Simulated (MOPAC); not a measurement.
# C6H6O2 (hydroquinone): PM6-DH+

What is the vertical ionisation energy of C6H6O2 (hydroquinone) at PM6-DH+? 

Program for the calculation: MOPAC 23.2.5.

3 further runs of the same task are left out: 3 set aside as unsound or not needed.

### 1 Starting point

The species is C6H6O2 (14 atoms), meant as a singlet with charge 0. As SMILES, `Oc1ccc(O)cc1`. The shape was relaxed beforehand at PM6-DH+. This is one conformer, not always the lowest.

Bond lengths: O1–C2 1.379 Å, C2–C3 1.405 Å, C3–C4 1.393 Å, C4–C5 1.404 Å, C5–O6 1.379 Å, C5–C7 1.405 Å, C2–C8 1.404 Å, C7–C8 1.393 Å, O1–H9 0.987 Å, C3–H10 1.089 Å, C4–H11 1.087 Å, O6–H12 0.987 Å, C7–H13 1.089 Å, C8–H14 1.087 Å. Some angles: O1–C2–C3 114.9°, O1–C2–C8 122.6°, C3–C2–C8 122.5°, C2–C3–C4 118.7°, C3–C4–C5 118.8°, C4–C5–O6 122.6°, C4–C5–C7 122.5°, O6–C5–C7 114.9°, C5–C7–C8 118.7°, C2–C8–C7 118.8°.

### 2 The harmonic vibrations at PM6-DH+

c6h6o2.mop reads:

```
THERMO FORCE PM6-DH+ AUX(PRECISION=6) THREADS=1
frequencies of C6H6O2
Oc1ccc(O)cc1
O      1.379309 1    -1.033371 1     2.137257 1
C      0.660648 1    -0.548313 1     1.065005 1
C      1.113190 1     0.681089 1     0.557328 1
C      0.444479 1     1.244752 1    -0.526649 1
C     -0.655951 1     0.562698 1    -1.070326 1
O     -1.374792 1     1.047861 1    -2.142410 1
C     -1.108365 1    -0.666808 1    -0.562770 1
C     -0.439709 1    -1.230422 1     0.521263 1
H      1.023769 1    -1.896301 1     2.457193 1
H      1.971984 1     1.169424 1     1.015301 1
H      0.772511 1     2.194656 1    -0.939815 1
H     -1.019624 1     1.911043 1    -2.462049 1
H     -1.966990 1    -1.155322 1    -1.020867 1
H     -0.767687 1    -2.180355 1     0.934386 1
```

Run with:

```console
$ mopac c6h6o2.mop
```

c6h6o2.out:

```text
MOPAC v23.2.5
PM6-DH+ CALCULATION RESULTS

 *  PM6-DH+    - CORRECT DISPERSION AND HYDROGEN BOND TERMS USING PM6-DH+
 *  FORCE      - FORCE CALCULATION SPECIFIED
 *  THREADS=1  - MULTI-THREADING NOT USED
 *  AUX        - OUTPUT AUXILIARY INFORMATION
 *  THERMO     - THERMODYNAMIC QUANTITIES TO BE CALCULATED
THERMO FORCE PM6-DH+ AUX(PRECISION=6) THREADS=1
 frequencies of C6H6O2
 Oc1ccc(O)cc1
   ATOM   CHEMICAL          X               Y               Z
  NUMBER   SYMBOL      (ANGSTROMS)     (ANGSTROMS)     (ANGSTROMS)

     1       O          1.37930900  *  -1.03337100  *   2.13725700  *
     2       C          0.66064800  *  -0.54831300  *   1.06500500  *
     3       C          1.11319000  *   0.68108900  *   0.55732800  *
[... 10 lines of this table left out ...]
    14       H         -0.76768700  *  -2.18035500  *   0.93438600  *

          CARTESIAN COORDINATES

    NO.       ATOM           X           Y           Z

     1         O          1.3793     -1.0334      2.1373
     2         C          0.6606     -0.5483      1.0650
     3         C          1.1132      0.6811      0.5573
[... 10 lines of this table left out ...]
    14         H         -0.7677     -2.1804      0.9344

 "Third-Generation Hydrogen-Bonding Corrections for Semiempirical QM Methods and Force Fields"

           Empirical Formula: C6 H6 O2  =    14 atoms

      MOLECULAR POINT GROUP   :   C2h

      RHF CALCULATION, NO. OF DOUBLY OCCUPIED LEVELS = 21

          HEAT OF FORMATION =     -64.947543 KCALS/MOLE

          CARTESIAN COORDINATE DERIVATIVES

   NUMBER  ATOM         X            Y            Z

     1       O      0.004766     0.003128    -0.000970
     2       C      0.005553    -0.001761    -0.001127
     3       C      0.002791    -0.006254     0.000002
[... 10 lines of this table left out ...]
    14       H     -0.002467    -0.000045     0.001918

 DIPOLE           X         Y         Z       TOTAL
 POINT-CHG.     0.000     0.000    -0.000     0.000
 HYBRID         0.000    -0.000    -0.000     0.000
 SUM            0.000    -0.000    -0.001     0.001

          GRADIENT NORM =   0.01958

          MOLECULAR WEIGHT =  110.11

          ROTATIONAL CONSTANTS IN CM(-1)

          A =    0.18075600   B =    0.05005126   C =    0.03919749

           PRINCIPAL MOMENTS OF INERTIA IN UNITS OF 10**(-40)*GRAM-CM**2

          A =      154.8649   B =      559.2816   C =      714.1465

          ORIENTATION OF MOLECULE IN FORCE CALCULATION

    NO.       ATOM         X         Y         Z

     1          O      -2.7476   -0.0923    0.0001
     2          C      -1.3687   -0.0923    0.0001
     3          C      -0.7773    1.1821    0.0001
[... 10 lines of this table left out ...]
    14          H      -1.0968   -2.2480    0.0003

    FIRST DERIVATIVES WILL BE USED IN THE CALCULATION OF SECOND DERIVATIVES

          ESTIMATED TIME TO COMPLETE CALCULATION =        0.98 SECONDS

    FOR POINT-GROUP C2h  THERE ARE   4 UNIQUE SYMMETRY FUNCTIONS.

 STEP:   1 TIME =     0.01 SECS, INTEGRAL =      0.01 TIME LEFT: 172799.98
 STEP:   2 TIME =     0.01 SECS, INTEGRAL =      0.02 TIME LEFT: 172799.96
 STEP:   3 TIME =     0.01 SECS, INTEGRAL =      0.04 TIME LEFT: 172799.95
 STEP:   4 TIME =     0.01 SECS, INTEGRAL =      0.05 TIME LEFT: 172799.94
 STEP:   5 TIME =     0.01 SECS, INTEGRAL =      0.06 TIME LEFT: 172799.93
 STEP:   6 TIME =     0.01 SECS, INTEGRAL =      0.07 TIME LEFT: 172799.92
 STEP:   7 TIME =     0.01 SECS, INTEGRAL =      0.07 TIME LEFT: 172799.91
 STEP:   8 TIME =     0.01 SECS, INTEGRAL =      0.09 TIME LEFT: 172799.90
 STEP:   9 TIME =     0.01 SECS, INTEGRAL =      0.10 TIME LEFT: 172799.89
 STEP:  10 TIME =     0.01 SECS, INTEGRAL =      0.11 TIME LEFT: 172799.88
 STEP:  11 TIME =     0.01 SECS, INTEGRAL =      0.12 TIME LEFT: 172799.87
 STEP:  12 TIME =     0.01 SECS, INTEGRAL =      0.13 TIME LEFT: 172799.86
 STEP:  13                       INTEGRAL =      0.13 TIME LEFT: 172799.86
 STEP:  14                       INTEGRAL =      0.13 TIME LEFT: 172799.86
 STEP:  15                       INTEGRAL =      0.13 TIME LEFT: 172799.86
 STEP:  16                       INTEGRAL =      0.13 TIME LEFT: 172799.86
 STEP:  17                       INTEGRAL =      0.13 TIME LEFT: 172799.86
 STEP:  18                       INTEGRAL =      0.13 TIME LEFT: 172799.86
 STEP:  19                       INTEGRAL =      0.13 TIME LEFT: 172799.86
 STEP:  20                       INTEGRAL =      0.13 TIME LEFT: 172799.86
 STEP:  21                       INTEGRAL =      0.13 TIME LEFT: 172799.86
 STEP:  22                       INTEGRAL =      0.13 TIME LEFT: 172799.86
 STEP:  23                       INTEGRAL =      0.13 TIME LEFT: 172799.86
 STEP:  24                       INTEGRAL =      0.13 TIME LEFT: 172799.86
 STEP:  25 TIME =     0.01 SECS, INTEGRAL =      0.14 TIME LEFT: 172799.85
 STEP:  26 TIME =     0.01 SECS, INTEGRAL =      0.15 TIME LEFT: 172799.84
 STEP:  27 TIME =     0.01 SECS, INTEGRAL =      0.16 TIME LEFT: 172799.83
 STEP:  28 TIME =     0.01 SECS, INTEGRAL =      0.17 TIME LEFT: 172799.82
 STEP:  29 TIME =     0.01 SECS, INTEGRAL =      0.18 TIME LEFT: 172799.81
 STEP:  30 TIME =     0.01 SECS, INTEGRAL =      0.19 TIME LEFT: 172799.80
 STEP:  31 TIME =     0.01 SECS, INTEGRAL =      0.20 TIME LEFT: 172799.79
 STEP:  32 TIME =     0.01 SECS, INTEGRAL =      0.20 TIME LEFT: 172799.79
 STEP:  33 TIME =     0.01 SECS, INTEGRAL =      0.21 TIME LEFT: 172799.77
 STEP:  34                       INTEGRAL =      0.21 TIME LEFT: 172799.77
 STEP:  35                       INTEGRAL =      0.21 TIME LEFT: 172799.77
 STEP:  36                       INTEGRAL =      0.21 TIME LEFT: 172799.77
 STEP:  37                       INTEGRAL =      0.21 TIME LEFT: 172799.77
[... 35 lines left out ...]
          HEAT OF FORMATION =     -64.947543 KCALS/MOLE
[... 55 lines left out ...]
           MASS-WEIGHTED COORDINATE ANALYSIS (NORMAL COORDINATES)
[... 55 lines left out ...]
 TRANSITION DIPOLE   0.1844         C  3 -- C  4         +11.7% (119.0%)      0.0%
[... 7 lines left out ...]
 TRANSITION DIPOLE   0.0000         O  6 -- H 12         +16.7% ( 62.4%)      0.0%
[... 7 lines left out ...]
 TRANSITION DIPOLE   1.3286         O  1 -- H  9         +44.7% ( 70.2%)      0.0%
[... 7 lines left out ...]
 TRANSITION DIPOLE   0.6480         C  5 -- O  6         +18.0% (147.6%)      0.0%
[... 7 lines left out ...]
 TRANSITION DIPOLE   0.0000         C  7 -- C  8         +17.4% ( 78.6%)      0.0%
[... 7 lines left out ...]
 TRANSITION DIPOLE   0.2152         C  3 -- C  4         +23.7% (100.8%)      0.0%
[... 7 lines left out ...]
 TRANSITION DIPOLE   0.0000         O  1 -- C  2         +11.5% (118.3%)      0.5%
[... 7 lines left out ...]
 TRANSITION DIPOLE   0.0000         C  4 -- C  5         +10.6% (102.9%)      0.0%
[... 7 lines left out ...]
 TRANSITION DIPOLE   0.4229         C  5 -- C  7         +14.3% ( 64.7%)      0.0%
[... 7 lines left out ...]
 TRANSITION DIPOLE   0.0000         C  7 -- C  8         +12.5% ( 99.1%)      0.0%
[... 7 lines left out ...]
 TRANSITION DIPOLE   0.0000         C  2 -- C  3         +15.0% ( 54.9%)      0.0%
[... 7 lines left out ...]
 TRANSITION DIPOLE   1.0130         C  2 -- C  3          +9.4% ( 62.6%)      0.3%
[... 7 lines left out ...]
 TRANSITION DIPOLE   1.2982         C  8 -- H 14         +18.8% ( 49.5%)      0.0%
[... 7 lines left out ...]
 TRANSITION DIPOLE   0.0000         C  4 -- H 11         +25.5% ( 54.6%)      0.0%
[... 7 lines left out ...]
 TRANSITION DIPOLE   0.0000         C  7 -- H 13         +20.1% ( 49.8%)      0.0%
[... 7 lines left out ...]
 TRANSITION DIPOLE   0.0116         C  3 -- H 10         +21.0% ( 49.1%)      0.0%
[... 7 lines left out ...]
 TRANSITION DIPOLE   0.0000         C  7 -- C  8         +13.9% ( 65.0%)     97.9%
[... 7 lines left out ...]
 TRANSITION DIPOLE   1.0398         C  3 -- C  4         +13.4% ( 57.5%)      4.7%
[... 7 lines left out ...]
 TRANSITION DIPOLE   1.0921         C  5 -- C  7         +14.6% ( 68.7%)     96.8%
[... 7 lines left out ...]
 TRANSITION DIPOLE   1.3331         C  7 -- H 13         +15.5% ( 46.8%)      0.9%
[... 7 lines left out ...]
 TRANSITION DIPOLE   0.0000         C  3 -- H 10         +26.0% ( 53.9%)      3.2%
[... 7 lines left out ...]
 TRANSITION DIPOLE   0.0000         O  1 -- H  9         +24.7% ( 54.7%)      4.8%
[... 7 lines left out ...]
 TRANSITION DIPOLE   1.5646         C  3 -- C  4         +11.6% ( 49.6%)     90.5%
[... 7 lines left out ...]
 TRANSITION DIPOLE   0.2079         O  6 -- H 12         +14.5% ( 48.0%)     22.2%
[... 7 lines left out ...]
 TRANSITION DIPOLE   0.0000         C  3 -- H 10         +13.5% ( 41.9%)      1.4%
[... 5 lines left out ...]
 VIBRATION         26    8Ag          ATOM PAIR      ENERGY CONTRIBUTION    RADIAL
 FREQUENCY          1413.78         O  1 -- C  2         +15.1% ( 53.9%)     98.5%
 TRANSITION DIPOLE   0.0000         C  5 -- O  6         +15.1% ( 53.9%)     98.5%
 TRAVEL (Ang.)       0.1568         C  4 -- C  5         +12.4% ( 48.8%)     68.0%
 REDUCED MASS        1.9394         C  2 -- C  8         +12.4% ( 48.8%)     68.0%
 EFFECTIVE MASS     10.7455         C  2 -- C  3         +11.1% ( 46.3%)     38.6%
 FORCE CONSTANT      2.2840         C  5 -- C  7         +11.1% ( 46.3%)     38.6%

 VIBRATION         27    8Bu          ATOM PAIR      ENERGY CONTRIBUTION    RADIAL
 FREQUENCY          1497.02         C  2 -- C  8         +12.0% ( 49.2%)     99.6%
 TRANSITION DIPOLE   2.8907         C  4 -- C  5         +12.0% ( 49.2%)     99.6%
 TRAVEL (Ang.)       0.1704         C  2 -- C  3         +11.9% ( 48.9%)      5.6%
 REDUCED MASS        1.5504         C  5 -- C  7         +11.9% ( 48.9%)      5.6%
 EFFECTIVE MASS     10.4371
 FORCE CONSTANT      2.0472

 VIBRATION         28    9Bu          ATOM PAIR      ENERGY CONTRIBUTION    RADIAL
 FREQUENCY          1519.54         C  2 -- C  3         +12.0% ( 47.2%)     97.5%
 TRANSITION DIPOLE   1.8968         C  5 -- C  7         +12.0% ( 47.2%)     97.5%
 TRAVEL (Ang.)       0.1786         C  2 -- C  8         +11.9% ( 46.9%)      1.4%
 REDUCED MASS        1.3910         C  4 -- C  5         +11.9% ( 46.9%)      1.4%
 EFFECTIVE MASS      9.5862
 FORCE CONSTANT      1.8923

 VIBRATION         29    9Ag          ATOM PAIR      ENERGY CONTRIBUTION    RADIAL
 FREQUENCY          1640.10         C  7 -- C  8         +17.0% ( 57.5%)     97.7%
 TRANSITION DIPOLE   0.0000         C  3 -- C  4         +17.0% ( 57.5%)     97.7%
 TRAVEL (Ang.)       0.1305         C  2 -- C  8         +11.2% ( 46.8%)     65.3%
 REDUCED MASS        2.4148         C  4 -- C  5         +11.2% ( 46.8%)     65.3%
 EFFECTIVE MASS     11.9100
 FORCE CONSTANT      3.8272

 VIBRATION         30   10Ag          ATOM PAIR      ENERGY CONTRIBUTION    RADIAL
 FREQUENCY          1657.12         C  5 -- C  7         +16.6% ( 55.1%)     97.5%
 TRANSITION DIPOLE   0.0000         C  2 -- C  3         +16.6% ( 55.1%)     97.5%
 TRAVEL (Ang.)       0.1297         C  2 -- C  8         +12.5% ( 47.9%)     70.0%
 REDUCED MASS        2.4191         C  4 -- C  5         +12.5% ( 47.9%)     70.0%
 EFFECTIVE MASS     11.4882
 FORCE CONSTANT      3.9139

 VIBRATION         31   10Bu          ATOM PAIR      ENERGY CONTRIBUTION    RADIAL
 FREQUENCY          2540.30         O  1 -- H  9         +49.7% ( 70.5%)     97.9%
 TRANSITION DIPOLE   2.1144         O  6 -- H 12         +49.7% ( 70.5%)     97.9%
 TRAVEL (Ang.)       0.2372         C  5 -- O  6          +0.2% (  4.3%)     12.1%
 REDUCED MASS        0.4719         O  1 -- C  2          +0.2% (  4.3%)     12.1%
 EFFECTIVE MASS      1.3207
 FORCE CONSTANT      1.7941

 VIBRATION         32   11Ag          ATOM PAIR      ENERGY CONTRIBUTION    RADIAL
 FREQUENCY          2547.30         O  6 -- H 12         +49.6% ( 70.3%)     97.8%
 TRANSITION DIPOLE   0.0000         O  1 -- H  9         +49.6% ( 70.3%)     97.8%
 TRAVEL (Ang.)       0.2371         C  5 -- O  6          +0.2% (  4.4%)     19.2%
 REDUCED MASS        0.4708         O  1 -- C  2          +0.2% (  4.4%)     19.2%
 EFFECTIVE MASS      1.3287
 FORCE CONSTANT      1.8000

 VIBRATION         33   11Bu          ATOM PAIR      ENERGY CONTRIBUTION    RADIAL
 FREQUENCY          2752.83         C  3 -- H 10         +38.3% ( 62.7%)    100.0%
 TRANSITION DIPOLE   0.9829         C  7 -- H 13         +38.3% ( 62.7%)    100.0%
 TRAVEL (Ang.)       0.2821         C  4 -- H 11         +10.6% ( 33.0%)     99.9%
 REDUCED MASS        0.3078         C  8 -- H 14         +10.6% ( 33.0%)     99.9%
 EFFECTIVE MASS      1.3877
 FORCE CONSTANT      1.3745

 VIBRATION         34   12Ag          ATOM PAIR      ENERGY CONTRIBUTION    RADIAL
 FREQUENCY          2754.93         C  7 -- H 13         +33.3% ( 58.2%)    100.0%
 TRANSITION DIPOLE   0.0000         C  3 -- H 10         +33.3% ( 58.2%)    100.0%
 TRAVEL (Ang.)       0.3054         C  8 -- H 14         +15.8% ( 40.1%)     99.9%
 REDUCED MASS        0.2625         C  4 -- H 11         +15.8% ( 40.1%)     99.9%
 EFFECTIVE MASS      1.3657
 FORCE CONSTANT      1.1736

 VIBRATION         35   12Bu          ATOM PAIR      ENERGY CONTRIBUTION    RADIAL
 FREQUENCY          2762.42         C  4 -- H 11         +38.3% ( 62.5%)    100.0%
 TRANSITION DIPOLE   1.5400         C  8 -- H 14         +38.3% ( 62.5%)    100.0%
 TRAVEL (Ang.)       0.2818         C  3 -- H 10         +10.5% ( 32.8%)     99.9%
 REDUCED MASS        0.3074         C  7 -- H 13         +10.5% ( 32.8%)     99.9%
 EFFECTIVE MASS      1.4003
 FORCE CONSTANT      1.3820

 VIBRATION         36   13Ag          ATOM PAIR      ENERGY CONTRIBUTION    RADIAL
 FREQUENCY          2769.12         C  8 -- H 14         +33.1% ( 58.0%)    100.0%
 TRANSITION DIPOLE   0.0000         C  4 -- H 11         +33.1% ( 58.0%)    100.0%
 TRAVEL (Ang.)       0.3052         C  7 -- H 13         +15.6% ( 39.9%)     99.9%
 REDUCED MASS        0.2614         C  3 -- H 10         +15.6% ( 39.9%)     99.9%
 EFFECTIVE MASS      1.4447
 FORCE CONSTANT      1.1808

      SYMMETRY NUMBER FOR POINT-GROUP C2h =  2

          SYSTEM IS A GROUND STATE

 Oc1ccc(O)cc1
 frequencies of C6H6O2

          MOLECULE IS NOT LINEAR

          THERE ARE 36 GENUINE VIBRATIONS IN THIS SYSTEM
          THIS THERMODYNAMICS CALCULATION IS LIMITED TO
          MOLECULES WHICH HAVE NO INTERNAL ROTATIONS

                    CALCULATED THERMODYNAMIC PROPERTIES
                                          *
   TEMP. (K)   PARTITION FUNCTION   H.O.F.    ENTHALPY  HEAT CAPACITY ENTROPY
                                   KCAL/MOL   CAL/MOLE    CAL/K/MOL  CAL/K/MOL

 298.00  VIB.     0.1255D+02                  2670.0375    21.4112    13.9865
         ROT.     0.1403D+06                   888.2803     2.9808    26.5320
         INT.     0.1760D+07                  3558.3178    24.3921    40.5185
[... 127 lines of this table left out ...]
         TOT.                      -61.539    8447.1606    37.2864    90.3007

   *: NOTE: HEATS OF FORMATION ARE RELATIVE TO THE
            ELEMENTS IN THEIR STANDARD STATE AT 298K
              (=  Standard Enthalpy of Formation).

            Hvib:  Zero-point energy is not included.
                   frequencies of less than zero cm-1 are not included.
            Hrot = (3/2)RT
            Htra = (3/2)RT + pV = (5/2)RT

            Heat capacity is Cp, not Cv

           FORCE CONSTANT IN CARTESIAN COORDINATES (Millidynes/A)

    ATOM   CHEMICAL       X               Y               Z
   NUMBER   SYMBOL  FORCE CONSTANT  FORCE CONSTANT  FORCE CONSTANT

      1       O        6.868017        4.115690        0.277813
      2       C       10.517292       10.675748        1.988160
      3       C       10.439517        9.466341        2.076617
[... 10 lines of this table left out ...]
     14       H        1.509935        3.570136        0.348571

 *                    *
 * JOB ENDED NORMALLY *
 *                    *

 TOTAL JOB TIME:             0.30 SECONDS

 == MOPAC DONE ==
```

Wall time 0.32 s (1 thread of Arm Neoverse N1, shared host).

(Part 1 of 2 ends here.)
